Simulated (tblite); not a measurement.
# GFN1-xTB run of C2H5BO (SMILES BC1CO1)

Aim: the energy difference between two shapes of C2H5BO at GFN1-xTB, from 2 runs. 

Program for the calculation: tblite 0.8.0.

18 further runs of the same task are left out: 18 set aside as unsound or not needed.

## Step 1: The system as given

C2H5BO: 9 atoms, total charge 0, spin state singlet. SMILES: `BC1CO1`. The shape was relaxed beforehand at GFN1-xTB.

Bond lengths: B1–C2 1.540 Å, C2–C3 1.486 Å, C2–O4 1.418 Å, C3–O4 1.380 Å, B1–H5 1.182 Å, B1–H6 1.185 Å, C2–H7 1.093 Å, C3–H8 1.089 Å, C3–H9 1.089 Å. Some angles: B1–C2–C3 118.0°, B1–C2–O4 119.0°, C3–C2–O4 56.7°, C2–C3–O4 59.2°, C2–O4–C3 64.1°, B1–C2–H7 119.9°, C3–C2–H7 114.6°, O4–C2–H7 113.1°, C2–B1–H5 120.5°, C2–B1–H6 119.6°.

## Step 2: The harmonic vibrations at GFN1-xTB

geom.xyz reads:

```xyz
9
start geometry
B     -0.650598     1.017933    -0.717748
C      0.516179     0.185089    -0.154715
C      0.191182    -0.959882     0.734841
O      0.646925    -1.170543    -0.550454
H     -1.550703     0.490261    -1.273438
H     -0.661921     2.191768    -0.558146
H      1.475607     0.664284     0.054158
H     -0.848873    -1.220985     0.923824
H      0.882201    -1.197934     1.541659
```

calc.py reads:

```python
import json
import numpy as np
from tblite.interface import Calculator
from tblite.interface import symbols_to_numbers
from ase.data import atomic_masses

symbols = list(map(str, np.loadtxt("geom.xyz", skiprows=2, usecols=0, dtype=str, ndmin=1)))
numbers = np.array(symbols_to_numbers(symbols))
positions = np.loadtxt("geom.xyz", skiprows=2, usecols=(1, 2, 3), ndmin=2) / 0.5291772

tb = Calculator("GFN1-xTB", numbers, positions, charge=0, uhf=0)
tb.set("verbosity", 0)
tb.set("accuracy", 0.01)
res = tb.singlepoint()
h = 0.005  # bohr
n = positions.size
H, D = np.zeros((n, n)), np.zeros((n, 3))
for a in range(n):
    g, d = [], []
    for sign in (1, -1):
        x = positions.ravel().copy()
        x[a] += sign * h
        tb.update(x.reshape(-1, 3))
        y = tb.singlepoint()
        g.append(y.get('gradient').ravel())
        d.append(y.get('dipole'))
    H[a], D[a] = (g[0] - g[1]) / (2 * h), (d[0] - d[1]) / (2 * h)
mass = np.repeat(atomic_masses[numbers], 3)
H = (H + H.T) / 2 / np.sqrt(np.outer(mass, mass))
# project out translations and rotations
com = positions - atomic_masses[numbers] @ positions / atomic_masses[numbers].sum()
T = [np.tile(v, len(numbers)) for v in np.eye(3)] + [np.cross(com, v).ravel() for v in np.eye(3)]
U, sv, _ = np.linalg.svd((np.array(T) * np.sqrt(mass)).T)
Q = U[:, (sv > 1e-3 * sv.max()).sum():]
w, V = np.linalg.eigh(Q.T @ H @ Q)
freq = np.sign(w) * np.sqrt(np.abs(w)) * 5140.487
inten = (((Q @ V).T / np.sqrt(mass)) @ D) ** 2
inten = inten.sum(axis=1) * 974.88
print(f"E = {res.get('energy'):.8f} Eh, max gradient {np.abs(res.get('gradient')).max():.2e} Eh/bohr")
print("mode   frequency/cm^-1   IR/(km/mol)")
for i, (v, s) in enumerate(zip(freq, inten), 1):
    print(f"{i:4d} {v:14.2f} {s:14.3f}")
zpe = freq[freq > 0].sum() / 2 / 219474.63
print(f"imaginary modes: {(freq < -10).sum()}, zero-point energy {zpe:.6f} Eh = {zpe * 27.211386:.4f} eV")
out = {k: np.asarray(res.get(k)).tolist() for k in ("energy", "gradient", "charges", "dipole", "orbital-energies", "orbital-occupations")}
out.update(symbols=symbols, positions=(positions * 0.529177210903).tolist(), frequencies=freq.tolist(), intensities=inten.tolist(), zpe=zpe)
json.dump(out, open("results.json", "w"))
```

Started as:

```bash
python calc.py
```

Standard output:

```text
E = -12.95178514 Eh, max gradient 1.95e-05 Eh/bohr
mode   frequency/cm^-1   IR/(km/mol)
   1         233.27          3.233
   2         261.12          1.508
   3         354.28          8.162
   4         799.77         23.035
   5         833.62         18.820
   6         866.29         84.316
   7         961.62         23.129
   8        1018.50         34.271
   9        1035.52          7.325
  10        1075.58         12.768
  11        1106.90          0.943
  12        1162.61          8.304
  13        1214.96         76.307
  14        1286.58         25.139
  15        1390.89         31.387
  16        1483.79         18.947
  17        2556.80         93.514
  18        2602.77        142.827
  19        3021.96         24.279
  20        3045.75         20.179
  21        3077.04         25.784
imaginary modes: 0, zero-point energy 0.066955 Eh = 1.8219 eV
```

It took 0.39 s on 1 thread of Intel Xeon at 2.70GHz, shared host.

## Step 3: The distorted shape: energy and gradient at GFN1-xTB

start.xyz reads:

```xyz
9

B     -1.217651     1.219840    -1.367096
C     -0.055031     0.376130    -0.784176
C     -0.355141    -0.792560     0.085854
O      0.107409    -0.973670    -1.197046
H     -2.123641     0.682700    -1.867576
H     -1.174691     2.382100    -1.275366
H      0.901389     0.849300    -0.556806
H     -1.388611    -1.068460     0.268894
H      0.887560    -1.205870     1.536290
```

job.py reads:

```python
import json
import numpy as np
from ase.io import read
from tblite.ase import TBLite
from ase.units import Debye

atoms = read("start.xyz")
start = atoms.get_positions()

atoms.calc = TBLite(method="GFN1-xTB", charge=0, accuracy=0.1, spin_polarization=1.0)
print(f"Potential energy: {atoms.get_potential_energy():.6f} eV")
print(f"Dipole: {np.linalg.norm(atoms.get_dipole_moment()) / Debye:.4f} D")
print("Charges:", np.round(atoms.get_charges(), 4))
print("Forces (eV/angstrom):")
for a, F in zip(atoms, atoms.get_forces()):
    print(f"{a.symbol:<2} {F[0]:11.6f} {F[1]:11.6f} {F[2]:11.6f}")
json.dump(dict(energy=atoms.get_potential_energy(), forces=atoms.get_forces().tolist(), dipole=atoms.get_dipole_moment().tolist(), charges=atoms.get_charges().tolist(),
               symbols=atoms.get_chemical_symbols(), start=start.tolist(), final=atoms.positions.tolist()), open("results.json", "w"))
```

Started as:

```bash
python job.py
```

Standard output:

```text
------------------------------------------------------------
  cycle        total energy    energy error   density error
------------------------------------------------------------
      1     -12.68939752510  -1.2801125E+01   3.9387350E-01
      2     -12.81095575379  -1.2155823E-01   2.4485771E-01
      3     -12.79173784282   1.9217911E-02   1.2837368E-01
      4     -12.82003524580  -2.8297403E-02   5.4241507E-02
      5     -12.82734834035  -7.3130945E-03   2.2591944E-03
      6     -12.82735936626  -1.1025911E-05   3.6774434E-04
      7     -12.82735970753  -3.4126658E-07   9.4233049E-05
      8     -12.82735972672  -1.9196802E-08   2.9015718E-05
      9     -12.82735972951  -2.7881395E-09   8.8559672E-06
     10     -12.82735972965  -1.3470114E-10   4.9626651E-06
     11     -12.82735972973  -8.6409102E-11   7.3843880E-07
------------------------------------------------------------

 total:                                   0.007 sec
Potential energy: -349.050237 eV
Dipole: 2.1406 D
Charges: [ 0.1989  0.1173  0.1995 -0.4093 -0.0651 -0.0765  0.0261  0.0391 -0.0299]
Forces (eV/angstrom):
B     0.464345   -0.409107    0.195507
C     0.209836    0.208054    0.435530
C     2.167248   -0.370947    0.893894
O    -0.354341   -0.313474    1.084131
H    -0.311570   -0.128011   -0.180995
H    -0.039620    0.391752    0.049283
H     0.013809    0.094478   -0.034003
H     0.292661   -0.290068    0.396305
H    -2.442367    0.817325   -2.839652
```

Run time: 0.79 s. Hardware: 1 thread of Intel Xeon at 2.70GHz, shared host.

## Step 4: Results

Level: GFN1-xTB.

```
                                 quantity         value
                first shape: total energy  -12.95179 Eh
               first shape: dipole moment        2.69 D
                 first shape: HOMO energy     -12.28 eV
                 first shape: LUMO energy      -8.05 eV
               first shape: HOMO–LUMO gap       4.23 eV
    first shape: largest force on an atom    0.001 eV/Å
  first shape: lowest harmonic wavenumber      233 cm⁻¹
 first shape: highest harmonic wavenumber     3077 cm⁻¹
           first shape: zero-point energy  175.8 kJ/mol
            distorted shape: total energy  -12.82736 Eh
           distorted shape: dipole moment        2.14 D
distorted shape: largest force on an atom    3.834 eV/Å
   energy change with the atoms displaced      3.386 eV
```

What this shows: With the atoms displaced the energy rises by 3.39 eV (327 kJ/mol). All 21 modes (first shape) are real, so the shape is a minimum at this level. Mulliken charges (first shape) run from -0.44 on O4 to +0.20 on C3. Mulliken charges (distorted shape) run from -0.41 on O4 to +0.20 on C3.
